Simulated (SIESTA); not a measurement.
# NiO2 under changes of volume

One of the cells (16.149 Å³/atom); the others are scaled copies at fixed shape and fractional positions:

```
CELL_PARAMETERS angstrom
1.41141 0.81488 7.02048
-1.41141 0.81488 7.02048
0.00000 -1.62976 7.02048
ATOMIC_POSITIONS crystal
Ni 0.00000 0.00000 0.00000
O 0.37879 0.37879 0.37879
O 0.62121 0.62121 0.62121
```

The cell comes from a database or a generator and needn't be the stable form of this composition.

* Program: SIESTA 5.4.2
* Functional: PBEsol
* Potentials or basis: PseudoDojo 0.4 standard (PBEsol files)
* Basis: DZP (energy shift 0.003 Ry; two zetas on semicore shells)
* Grid cutoff: 800 Ry
* Energy shift: 0.003 Ry
* k mesh: 11 × 11 × 11
* Occupations: fermi-dirac, width 0.05 eV
* Spin: collinear spin, ferromagnetic start
* Starting moments: [1.0, 0.0, 0.0] μB

```tsv
volume (Å³/atom)	energy over the lowest point (meV/atom)	pressure (GPa)	gap on the mesh (eV)	largest force (eV/Å)
14.882	14.02	6.8	1.30	0.783
15.199	?	?	?	?
15.516	0.00	0.6	1.23	0.124
16.149	8.00	-4.5	1.17	0.446
16.466	19.08	-6.6	1.14	0.693
16.782	33.84	-8.3	1.11	0.913
```

Question: What does the run at 15.199 Å³/atom give?

Answer: Energy over the lowest point 4.00 meV/atom; pressure 3.5 GPa; gap on the mesh 1.27 eV; largest force 0.441 eV/Å.

Worked out: A Birch-Murnaghan fit of order 3 (a polynomial in V^(-2/3)) to the other rows has its minimum at 15.58 Å³/atom with B0 = V·E''(V) = 134 GPa and B' = 4.4 at fixed shape and positions, which overstates the stiffness. It gives 3.92 meV/atom at 15.199 Å³/atom, against the run's 4.00, and -dE/dV = 3.5 GPa, against 3.5. A straight line through the other rows of the gap, of slope -1.57 eV per unit of ln V, gives 1.27 eV, against the run's 1.27.

Energies are extrapolated to zero smearing.

Caveats: short orbitals over semicore shells can move pressures by several GPa; an odd mesh through Γ misses points on the zone boundary, where band edges often lie; the basis of atomic orbitals isn't converged, which shifts pressures, moduli and gaps.

Cost: 6 timed runs behind this (PBEsol single point; inputs of 3 atoms) took 5.5 to 6.2 min of wall time each (median 5.9 min), on one thread of Arm Neoverse V1. Launch command of the longest: `siesta NiO2.fdf > NiO2.out 2>&1`. The hosts were shared with other jobs, which can slow a run.
